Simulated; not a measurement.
# AcS2: the cost of one run

Method: DFT PBE+D3(BJ), scalar-relativistic, plane waves, PAW.

### 1 The starting structure

The structure is trigonal, space group P-3m1 (No. 164). The conventional cell has a = 4.568 Å, b = 4.568 Å, c = 4.557 Å, α = 90.00°, β = 90.00°, γ = 120.00°. Ac (site symmetry -3m) has 6 S at 2.94 Å as nearest neighbours. S (site symmetry 3m) is surrounded by 3 Ac at 2.94 Å.

Coordinates:

```cif
data_structure
_symmetry_space_group_name_H-M 'P 1'
_symmetry_Int_Tables_number 1
_cell_length_a 4.5685
_cell_length_b 4.5685
_cell_length_c 4.5575
_cell_angle_alpha 90.000
_cell_angle_beta 90.000
_cell_angle_gamma 120.000
_cell_volume 82.38
loop_
_atom_site_label
_atom_site_type_symbol
_atom_site_fract_x
_atom_site_fract_y
_atom_site_fract_z
_atom_site_occupancy
Ac1 Ac 0.00000 0.00000 0.00000 1
S1 S 0.33333 0.66667 0.28435 1
S2 S 0.66667 0.33333 0.71565 1
```

It is the result of an earlier relaxation at this level (volume 27.46 Å³/atom; gap on the mesh: none (metal)).

### 2 Bulk reference on the slab's mesh

File input.yaml:

```yaml
crystal:
  lattice:
    - [4.5684803711, 0.0, 0.0]
    - [-2.2842401855, 3.9564200581, 0.0]
    - [0.0, 0.0, 4.5574908955]
  atoms:
    - { symbol: Ac, position: [0.0, 0.0, 0.0] }
    - { symbol: S, position: [0.3333333333, 0.6666666667, 0.2843532056] }
    - { symbol: S, position: [0.6666666667, 0.3333333333, 0.7156467944] }
basis:
  ecutwfc: 600
  ecutrho_ratio: 5
kpoints:
  mp_grid: { grid: [9, 9, 8] }
hamiltonian:
  xc: pbe
  dispersion: d3bj
scf:
  occupations: { method: gaussian, width: 0.1 }
output:
  forces: true
  stress: true
  eigenvalues: true
```

Run with:

```sh
> dft run input.yaml --threads 2 --pin off --max-ram 5632MiB --backend cpu --events-out ev --progress --plain --runs-dir out
```

Q: Estimate wall time and peak memory on 2 threads of Arm Neoverse V1, shared host.

About 8.8 s, with a peak of 0.62 GiB.
